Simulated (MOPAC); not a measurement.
# C2H7NOSi (SMILES C[SiH2]C(N)=O), step by step

Aim: a geometry optimisation (singlet C2H7NOSi, PM6-DH+), then vibrational wavenumbers (singlet C2H7NOSi, PM6-DH+), then the charge distribution (singlet C2H7NOSi, PM6-DH+), then the vertical excitations (singlet C2H7NOSi, INDO/S(20 orbitals)), then the energy (doublet C2H7NOSi−, PM6-DH+), then a structure relaxation (doublet C2H7NOSi−, PM6-DH+) of C2H7NOSi. 

The results are computed with MOPAC 23.2.5.

5 further runs of the same task are left out: 1 that didn't finish, 4 set aside as unsound or not needed.

**1. Starting point**

C2H7NOSi: 12 atoms, total charge 0, spin state singlet. As SMILES, `C[SiH2]C(N)=O`. All atoms were displaced at random from a relaxed shape. The run starts from this shape.

Bond lengths: C1–Si2 1.812 Å, Si2–C3 1.903 Å, C3–N4 1.380 Å, C3–O5 1.196 Å, C1–H6 1.132 Å, C1–H7 1.099 Å, C1–H8 1.174 Å, Si2–H9 1.528 Å, Si2–H10 1.509 Å, N4–H11 0.912 Å, N4–H12 0.996 Å. Some angles: C1–Si2–C3 111.9°, Si2–C3–N4 120.0°, Si2–C3–O5 119.5°, N4–C3–O5 120.0°, C1–Si2–H9 105.5°, C1–Si2–H10 112.6°, C3–Si2–H9 112.5°, C3–Si2–H10 114.1°, Si2–C1–H6 113.9°, Si2–C1–H7 115.7°.

**2. A structure relaxation at PM6-DH+ (COSMO water) (run 1)**

job.mop reads:

```
PM6-DH+ PRECISE GNORM=0.1 CYCLES=300 EPS=78.4 SINGLET AUX(PRECISION=9) THREADS=1
C2H7NOSi charge 0

C -0.893797 1 1.725493 1 -0.000025 1
Si 0.165807 1 0.388489 1 0.609328 1
C 0.483245 1 -0.930168 1 -0.725921 1
N 0.719260 1 -2.239256 1 -0.359536 1
O 0.618864 1 -0.594695 1 -1.865528 1
H -1.114326 1 2.523371 1 0.771818 1
H -1.870912 1 1.416475 1 -0.396758 1
H -0.297822 1 2.288765 1 -0.839890 1
H -0.554888 1 -0.178136 1 1.831876 1
H 1.418253 1 0.900612 1 1.278380 1
H 0.784521 1 -2.884132 1 -1.000663 1
H 0.595214 1 -2.544912 1 0.580652 1
```

The run is started by

```
mopac job.mop
```

job.out, cut to the lines that bear on the results:

```text
MOPAC v23.2.5
PM6-DH+ CALCULATION RESULTS
[...]
 *  GNORM      - EXIT WHEN GRADIENT NORM DROPS BELOW 0.100
[...]
           Empirical Formula: C2 H7 N O Si  =    12 atoms
      MOLECULAR POINT GROUP   :   C1
[...]
          *                 WARNING                   *
          *                                           *
[...]
          *              END OF WARNING               *
          *                                           *
[...]
 CYCLE:     1 TIME:   0.016 TIME LEFT:  2.00D  GRAD.:   183.983 HEAT: -52.94708
[...]
 CYCLE:    62 TIME:   0.012 TIME LEFT:  2.00D  GRAD.:     0.331 HEAT: -67.36011
[...]
     SCF FIELD WAS ACHIEVED
[...]
          FINAL HEAT OF FORMATION =        -67.36011 KCAL/MOL =    -281.83471 KJ/MOL
          VAN DER WAALS AREA      =        131.91 SQUARE ANGSTROMS
          DIELECTRIC ENERGY       =         -0.77248 EV
          COSMO AREA              =        131.91 SQUARE ANGSTROMS
          COSMO VOLUME            =        122.37 CUBIC ANGSTROMS
          GRADIENT NORM           =          0.33140          =       0.09567 PER ATOM
          IONIZATION POTENTIAL    =         10.072614 EV
          HOMO LUMO ENERGIES (EV) =        -10.073  0.046
          NO. OF FILLED LEVELS    =         15
          MOLECULAR WEIGHT        =         89.1689         POINT GROUP:  C1
[...]
 DIPOLE           X         Y         Z       TOTAL
 POINT-CHG.    -0.568    -0.673     7.468     7.520
 HYBRID        -0.387    -0.090    -1.648     1.695
 SUM           -0.956    -0.762     5.820     5.947
[...]
 * JOB ENDED NORMALLY *
[...]
```

Wall time 0.68 s (1 thread of Arm Neoverse N1, shared host).

Steps, from the record of the run:

```
step  energy from the first frame kept (eV)  largest force (eV/Å)
   0                                 0.0000                4.2481
   3                                -0.5477                1.4413
   6                                -0.5969                0.4372
   9                                -0.6137                0.2067
  12                                -0.6215                0.0766
  15                                -0.6236                0.0443
  18                                -0.6241                0.0242
  21                                -0.6247                0.0224
  24                                -0.6250                0.0215
  27                                -0.6250                0.0079
  30                                -0.6251                0.0049
  33                                -0.6252                0.0047
  36                                -0.6252                0.0071
  39                                -0.6252                0.0060
  42                                -0.6253                0.0131
  45                                -0.6255                0.0086
  48                                -0.6254                0.0068
  51                                -0.6255                0.0044
  54                                -0.6254                0.0057
  57                                -0.6254                0.0053
  60                                -0.6254                0.0101
  61                                -0.6250                0.0064
```

After the run. Bond lengths: C1–Si2 1.838 Å, Si2–C3 1.964 Å, C3–N4 1.381 Å, C3–O5 1.252 Å, C1–H6 1.110 Å, C1–H7 1.104 Å, C1–H8 1.103 Å, Si2–H9 1.472 Å, Si2–H10 1.473 Å, N4–H11 1.014 Å, N4–H12 1.014 Å. Some angles: C1–Si2–C3 110.3°, Si2–C3–N4 120.0°, Si2–C3–O5 124.8°, N4–C3–O5 115.2°, C1–Si2–H9 112.5°, C1–Si2–H10 114.0°, C3–Si2–H9 105.7°, C3–Si2–H10 104.3°, Si2–C1–H6 110.1°, Si2–C1–H7 113.4°.

**3. The harmonic vibrations at PM6-DH+ (COSMO water) (run 2)**

run.mop reads:

```
pm6-dh+ eps=78.4 force thermo(100,1000,300) let aux(precision=9) threads=1
C2H7NOSi frequencies
C[SiH2]C(N)=O
C     -0.875078 +1     1.795915 +1    -0.009331 +1
Si     0.119527 +1     0.415537 +1     0.686419 +1
C      0.505732 +1    -0.915794 +1    -0.704936 +1
N      0.709013 +1    -2.236958 +1    -0.357867 +1
O      0.609891 +1    -0.662665 +1    -1.926865 +1
H     -1.063540 +1     2.561193 +1     0.772151 +1
H     -1.867614 +1     1.479147 +1    -0.375213 +1
H     -0.386035 +1     2.321945 +1    -0.846793 +1
H     -0.594041 +1    -0.313685 +1     1.747740 +1
H      1.446342 +1     0.823431 +1     1.178968 +1
H      0.938766 +1    -2.937483 +1    -1.053536 +1
H      0.662171 +1    -2.585766 +1     0.592994 +1
```

The run is started by

```
mopac run.mop
```

run.out, cut to the lines that bear on the results:

```text
MOPAC v23.2.5
PM6-DH+ CALCULATION RESULTS
[...]
           Empirical Formula: C2 H7 N O Si  =    12 atoms
      MOLECULAR POINT GROUP   :   C1
[...]
          *                 WARNING                   *
          *                                           *
[...]
 DIPOLE           X         Y         Z       TOTAL
 POINT-CHG.     2.999    -6.385    -2.526     7.492
 HYBRID        -0.751     1.490     0.011     1.669
 SUM            2.248    -4.894    -2.515     5.944
          GRADIENT NORM =   1.75079
                              **** WARNING ****
[...]
           GRADIENT NORM SHOULD BE LESS THAN ABOUT 1.0 FOR THERMO
[...]
         ENERGY IS NOT MEANINGFULL. ZERO POINT ENERGY PRINTED
[...]
 FREQUENCY           -31.95         C  1 -- Si 2         +27.2% (-99.9%)      0.0%
[...]
 FREQUENCY            93.39         C  1 -- H  7         +33.3% (543.6%)      0.2%
[...]
 FREQUENCY          2655.76         C  1 -- H  8         +49.8% ( 72.7%)     97.6%
[...]
 FREQUENCY          2746.01         C  1 -- H  7         +38.4% ( 59.6%)     96.9%
[...]
 FREQUENCY          2766.23         N  4 -- H 12         +98.2% ( 99.7%)    100.0%
[...]
 FREQUENCY          2781.15         N  4 -- H 11         +98.5% ( 99.9%)    100.0%
[...]
 * JOB ENDED NORMALLY *
[...]
```

It took 0.74 s on 1 thread of Arm Neoverse N1, shared host.

**4. Energy and one-electron properties at PM6-DH+ (COSMO water) (run 3)**

input.mop reads:

```
MULLIK DISP EPS=78.4 1SCF SUPER PM6-DH+ AUX(PRECISION=6) T=10M THREADS=1
C2H7NOSi charge 0
C[SiH2]C(N)=O
C     -0.875078 +1     1.795915 +1    -0.009331 +1
Si     0.119527 +1     0.415537 +1     0.686419 +1
C      0.505732 +1    -0.915794 +1    -0.704936 +1
N      0.709013 +1    -2.236958 +1    -0.357867 +1
O      0.609891 +1    -0.662665 +1    -1.926865 +1
H     -1.063540 +1     2.561193 +1     0.772151 +1
H     -1.867614 +1     1.479147 +1    -0.375213 +1
H     -0.386035 +1     2.321945 +1    -0.846793 +1
H     -0.594041 +1    -0.313685 +1     1.747740 +1
H      1.446342 +1     0.823431 +1     1.178968 +1
H      0.938766 +1    -2.937483 +1    -1.053536 +1
H      0.662171 +1    -2.585766 +1     0.592994 +1
```

The run is started by

```
mopac input.mop
```

input.out:

```text
MOPAC v23.2.5
PM6-DH+ CALCULATION RESULTS

 *  PM6-DH+    - CORRECT DISPERSION AND HYDROGEN BOND TERMS USING PM6-DH+
 *  EPS=78.4   - USE COSMO IMPLICIT SOLVATION MODEL
 *  1SCF       - DO 1 SCF AND THEN STOP
 *  THREADS=1  - MULTI-THREADING NOT USED
 *  AUX        - OUTPUT AUXILIARY INFORMATION
 *  DISP       - PRINT DISPERSION AND HYDROGEN BOND ENERGIES
 *  SUPER      - PRINT SUPERDELOCALIZABILITIES
 *  MULLIK     - THE MULLIKEN ANALYSIS TO BE PERFORMED
MULLIK DISP EPS=78.4 1SCF SUPER PM6-DH+ AUX(PRECISION=6) T=10M THREADS=1
 C2H7NOSi charge 0
 C[SiH2]C(N)=O
   ATOM   CHEMICAL          X               Y               Z
  NUMBER   SYMBOL      (ANGSTROMS)     (ANGSTROMS)     (ANGSTROMS)

     1       C         -0.87507800  *   1.79591500  *  -0.00933100  *
     2      Si          0.11952700  *   0.41553700  *   0.68641900  *
     3       C          0.50573200  *  -0.91579400  *  -0.70493600  *
     4       N          0.70901300  *  -2.23695800  *  -0.35786700  *
     5       O          0.60989100  *  -0.66266500  *  -1.92686500  *
     6       H         -1.06354000  *   2.56119300  *   0.77215100  *
     7       H         -1.86761400  *   1.47914700  *  -0.37521300  *
     8       H         -0.38603500  *   2.32194500  *  -0.84679300  *
     9       H         -0.59404100  *  -0.31368500  *   1.74774000  *
    10       H          1.44634200  *   0.82343100  *   1.17896800  *
    11       H          0.93876600  *  -2.93748300  *  -1.05353600  *
    12       H          0.66217100  *  -2.58576600  *   0.59299400  *

          CARTESIAN COORDINATES

    NO.       ATOM           X           Y           Z

     1         C         -0.8751      1.7959     -0.0093
     2        Si          0.1195      0.4155      0.6864
     3         C          0.5057     -0.9158     -0.7049
     4         N          0.7090     -2.2370     -0.3579
     5         O          0.6099     -0.6627     -1.9269
     6         H         -1.0635      2.5612      0.7722
     7         H         -1.8676      1.4791     -0.3752
     8         H         -0.3860      2.3219     -0.8468
     9         H         -0.5940     -0.3137      1.7477
    10         H          1.4463      0.8234      1.1790
    11         H          0.9388     -2.9375     -1.0535
    12         H          0.6622     -2.5858      0.5930

 "Third-Generation Hydrogen-Bonding Corrections for Semiempirical QM Methods and Force Fields"

           Empirical Formula: C2 H7 N O Si  =    12 atoms

      MOLECULAR POINT GROUP   :   C1

      RHF CALCULATION, NO. OF DOUBLY OCCUPIED LEVELS = 15

          *********************************************
          *                                           *
          *                 WARNING                   *
          *                                           *
          *********************************************

          Dispersion parameters missing for Silicon

          *********************************************
          *                                           *
          *              END OF WARNING               *
          *                                           *
          *********************************************

 -------------------------------------------------------------------------------
 MULLIK DISP EPS=78.4 1SCF SUPER PM6-DH+ AUX(PRECISION=6) T=10M THREADS=1
 C2H7NOSi charge 0
 C[SiH2]C(N)=O

     1SCF WAS SPECIFIED, SO BFGS WAS NOT USED
     SCF FIELD WAS ACHIEVED

                              PM6-DH+ CALCULATION

          FINAL HEAT OF FORMATION =        -67.36011 KCAL/MOL =    -281.83471 KJ/MOL

          TOTAL ENERGY            =     -20416.72405 KCAL/MOL = ELECTRONIC ENERGY + CORE-CORE REPULSION + SOLVATION ENERGY
          ENERGY OF ATOMS         =      20349.97362 KCAL/MOL
                              SUM =        -66.75043 KCAL/MOL
          DISPERSION ENERGY       =         -0.61034 KCAL/MOL
          MM CORR. FOR -CO-NH-    =          0.00066 KCAL/MOL
                              SUM =        -67.36011 KCAL/MOL = FINAL HEAT OF FORMATION

          VAN DER WAALS AREA      =        131.91 SQUARE ANGSTROMS

          TOTAL ENERGY            =       -885.35295 EV
          ELECTRONIC ENERGY       =       -848.10396 EV
          CORE-CORE REPULSION     =        -37.24899 EV

          DIELECTRIC ENERGY       =         -0.77249 EV
          COSMO AREA              =        131.91 SQUARE ANGSTROMS
          COSMO VOLUME            =        122.37 CUBIC ANGSTROMS

          IONIZATION POTENTIAL    =         10.072629 EV
          HOMO LUMO ENERGIES (EV) =        -10.073  0.046
          NO. OF FILLED LEVELS    =         15
          MOLECULAR WEIGHT        =         89.1689         POINT GROUP:  C1

          MOLECULAR DIMENSIONS (Angstroms)

            Atom       Atom       Distance
            H    11    H     6     6.13007
            H     7    H    10     3.51697
            H     9    O     5     3.27785

          SCF CALCULATIONS        =          2

          WALL-CLOCK TIME         =      0.020 SECONDS
          COMPUTATION TIME        =      0.019 SECONDS

   ATOM   CHEMICAL          X               Y               Z
  NUMBER   SYMBOL      (ANGSTROMS)     (ANGSTROMS)     (ANGSTROMS)

     1       C         -0.87507800  *   1.79591500  *  -0.00933100  *
     2      Si          0.11952700  *   0.41553700  *   0.68641900  *
     3       C          0.50573200  *  -0.91579400  *  -0.70493600  *
     4       N          0.70901300  *  -2.23695800  *  -0.35786700  *
     5       O          0.60989100  *  -0.66266500  *  -1.92686500  *
     6       H         -1.06354000  *   2.56119300  *   0.77215100  *
     7       H         -1.86761400  *   1.47914700  *  -0.37521300  *
     8       H         -0.38603500  *   2.32194500  *  -0.84679300  *
     9       H         -0.59404100  *  -0.31368500  *   1.74774000  *
    10       H          1.44634200  *   0.82343100  *   1.17896800  *
    11       H          0.93876600  *  -2.93748300  *  -1.05353600  *
    12       H          0.66217100  *  -2.58576600  *   0.59299400  *

                             CARTESIAN COORDINATES

   1    C       -0.875078000     1.795915000    -0.009331000
   2   Si        0.119527000     0.415537000     0.686419000
   3    C        0.505732000    -0.915794000    -0.704936000
   4    N        0.709013000    -2.236958000    -0.357867000
   5    O        0.609891000    -0.662665000    -1.926865000
   6    H       -1.063540000     2.561193000     0.772151000
   7    H       -1.867614000     1.479147000    -0.375213000
   8    H       -0.386035000     2.321945000    -0.846793000
   9    H       -0.594041000    -0.313685000     1.747740000
  10    H        1.446342000     0.823431000     1.178968000
  11    H        0.938766000    -2.937483000    -1.053536000
  12    H        0.662171000    -2.585766000     0.592994000

           Empirical Formula: C2 H7 N O Si  =    12 atoms

      MOLECULAR POINT GROUP   :   C1

                  EIGENVALUES
 -32.36879 -29.54606 -24.96196 -21.75752 -18.56993 -16.89138 -15.99411 -14.84328
 -13.94198 -13.85825 -12.99553 -11.37805 -11.29033 -10.43435 -10.07263   0.04624
   0.30951   0.52398   1.41187   1.63239   1.79752   2.04859   3.04231   3.86197
   4.49208   4.53279   4.55881   5.74897   5.77632   6.18147   6.93860   6.97973

           SUPERDELOCALIZABILITIES

 Mulliken electronegativity:        5.013194
 Parr & Pople absolute hardness:    5.059435
 Schuurmann MO shift alpha:        -5.013194

 Ehomo:                           -10.072629
 Elumo:                             0.046240

  a   n        Dn(r)        De(r)   q(r) - Z(r)

  C   1    -0.314196    -0.532068    -4.818400
 Si   2    -2.169307    -0.424273    -3.566931
  C   3    -1.117877    -0.072473    -0.481877
  N   4    -0.738007    -0.249156    -2.845155
  O   5    -0.322714    -0.535955    -5.201412

 Total:    -4.662102    -1.813925

  a   n        piS(r)

  C   1    -0.188978
 Si   2    -0.301343
  C   3    -0.190773
  N   4    -0.154067
  O   5    -0.109601

 Total:    -0.944763

  a   n       homo-1         homo         lumo       lumo+1

  C   1     0.110560     0.667028     2.376966     0.635232
 Si   2     0.780998    13.014810    80.399872    67.261487
  C   3     0.288794     3.612928    26.591671    21.829433
  N   4     1.927432    10.646709    22.737837    32.637234
  O   5    67.329393    16.652413     3.647812     7.129192

              NET ATOMIC CHARGES AND DIPOLE CONTRIBUTIONS

  ATOM NO.   TYPE          CHARGE      No. of ELECS.   s-Pop       p-Pop       d-Pop
    1          C          -0.818398        4.8184     1.08298     3.73542
    2         Si           0.433057        3.5669     1.18498     1.77881     0.60315
    3          C           0.381085        3.6189     1.19517     2.42375
    4          N          -0.529097        5.5291     1.48572     4.04338
    5          O          -0.743795        6.7438     1.85599     4.88781
    6          H           0.221199        0.7788     0.77880
    7          H           0.213359        0.7866     0.78664
    8          H           0.211859        0.7881     0.78814
    9          H           0.038210        0.9618     0.96179
   10          H           0.025858        0.9741     0.97414
   11          H           0.272485        0.7275     0.72752
   12          H           0.294178        0.7058     0.70582
 DIPOLE           X         Y         Z       TOTAL
 POINT-CHG.    -0.568    -0.673     7.468     7.520
 HYBRID        -0.387    -0.089    -1.648     1.695
 SUM           -0.956    -0.762     5.820     5.947

          ATOMIC ORBITAL ELECTRON POPULATIONS

     Atom    s        px        py        pz      x^2-y^2     xz        z^2       yz        xy
    1  C   1.08298   1.24261   1.27313   1.21968
    2 Si   1.18498   0.68303   0.53263   0.56314   0.11519   0.13477   0.05275   0.17916   0.12128
    3  C   1.19517   0.68275   0.84595   0.89504
    4  N   1.48572   1.64204   1.17861   1.22273
    5  O   1.85599   1.66348   1.86104   1.36329
    6  H   0.77880
    7  H   0.78664
    8  H   0.78814
    9  H   0.96179
   10  H   0.97414
   11  H   0.72752
   12  H   0.70582

           MULLIKEN POPULATION ANALYSIS

        MULLIKEN POPULATIONS AND CHARGES

      NO.  ATOM   POPULATION      CHARGE
        1    C     5.073961     -1.073961
        2   Si     3.337992      0.662008
        3    C     3.645280      0.354720
        4    N     5.722777     -0.722777
        5    O     6.770221     -0.770221
        6    H     0.741722      0.258278
        7    H     0.748893      0.251107
        8    H     0.750257      0.249743
        9    H     0.946868      0.053132
       10    H     0.965851      0.034149
       11    H     0.658906      0.341094
       12    H     0.637272      0.362728

 *                    *
 * JOB ENDED NORMALLY *
 *                    *

 TOTAL JOB TIME:             0.03 SECONDS

 == MOPAC DONE ==
```

Run time: 0.04 s. Hardware: 1 thread of Arm Neoverse N1, shared host.

Atomic charges (e):

```
atom  program's own  Mulliken
  C1         -0.818    -1.074
 Si2         +0.433    +0.662
  C3         +0.381    +0.355
  N4         -0.529    -0.723
  O5         -0.744    -0.770
  H6         +0.221    +0.258
  H7         +0.213    +0.251
  H8         +0.212    +0.250
  H9         +0.038    +0.053
 H10         +0.026    +0.034
 H11         +0.272    +0.341
 H12         +0.294    +0.363
```

(Continued in part 2 of 3.)
